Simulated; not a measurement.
Task: harmonic frequencies at the relaxed geometry of AlF3, SMILES [F][Al]([F])[F], with the program through its Python package. Give the script and its output. Settings (for the species named): PBE, def2-SVP basis, multiplicity 1.

Input file `alf3.xyz`:
```text
4

F     0.99020   -0.84110    1.31920
Al   -0.00980   -0.01100   -0.00670
F    -1.63310   -0.68500   -0.51100
F     0.70820    1.47690   -0.82180
```

`freq_alf3.py`
```python
"""Harmonic frequencies of AlF3 at its relaxed geometry."""

import dft as az
import numpy as np


def main() -> None:
    alf3 = az.Crystal.molecule_from_extxyz("alf3.xyz")

    job = (
        alf3.calculation()
        .basis(gaussian="def2-SVP")
        .functional("PBE")
    )
    symbols = [site.symbol for site in alf3.cartesian_sites]
    start = np.array([site.position_ang for site in alf3.cartesian_sites], dtype=float)
    summary = job.relax(force_tolerance=0.003).run(threads=1).report
    end = np.array(summary["positions_ang"])

    print("bond        before    after (A)")
    for i, j in [(0, 1), (1, 2), (1, 3)]:
        d0, d1 = (np.linalg.norm(xyz[i] - xyz[j]) for xyz in (start, end))
        print(f"{symbols[i]}{i}-{symbols[j]}{j}".ljust(10), f"{d0:8.4f} {d1:8.4f}")

    # frequencies need a stationary point, so they are taken at the relaxed geometry
    minimum = az.Crystal.molecule()
    for symbol, xyz in zip(symbols, end):
        minimum = minimum.atom(symbol, xyz.tolist())
    vibrating = (
        minimum.calculation()
        .basis(gaussian="def2-SVP")
        .functional("PBE")
        .phonons(temperatures=(298.15, 498.15, 100))
    )
    vib = vibrating.run(threads=1).report["vibrations"]
    sums = vib["harmonic_sums"]
    modes = [m["omega_inv_cm"] for m in sums["modes_at_gamma"] if m["rigid_motion"] == "no"]
    for number, w in enumerate(modes, start=1):
        print(f"mode {number:2d} {w:9.1f} 1/cm {w / 8065.544 * 1000:8.2f} meV")
    print("imaginary modes:", sum(w < 0 for w in modes), " zero-point energy:", round(sums["zero_point_energy_ev"], 4), "eV")
    print("T (K)   F_vib (eV)   S_vib (meV/K)   C_vib (meV/K)")
    for row in zip(sums["temperatures_k"], sums["vibrational_free_energy_ev"], vib["entropy_ev_per_k"], vib["heat_capacity_ev_per_k"]):
        print(f"{row[0]:6.1f} {row[1]:11.4f} {1000 * row[2]:13.4f} {1000 * row[3]:15.4f}")


if __name__ == "__main__":
    main()
```

`python freq_alf3.py` gives:
```text
bond        before    after (A)
F0-Al1       1.8566   1.6581
Al1-F2       1.8286   1.6581
Al1-F3       1.8422   1.6581
mode  1     237.0 1/cm    29.39 meV
mode  2     237.1 1/cm    29.40 meV
mode  3     283.2 1/cm    35.11 meV
mode  4     677.4 1/cm    83.99 meV
mode  5     959.7 1/cm   118.99 meV
mode  6     959.9 1/cm   119.01 meV
imaginary modes: 0  zero-point energy: 0.2079 eV
T (K)   F_vib (eV)   S_vib (meV/K)   C_vib (meV/K)
 298.1      0.1792        0.2480          0.3032
 398.1      0.1495        0.3445          0.3636
 498.1      0.1106        0.4307          0.4048
```

The frequencies are harmonic and unscaled, in a modest basis. Run time: 21 s on 1 thread of Intel(R) Xeon(R) Platinum 8259CL CPU @ 2.50GHz (Skylake/Cascade Lake), with other jobs on the host, peak memory 0.18 GiB.

(Lines on the test bed's own set-up are left out of the output.)
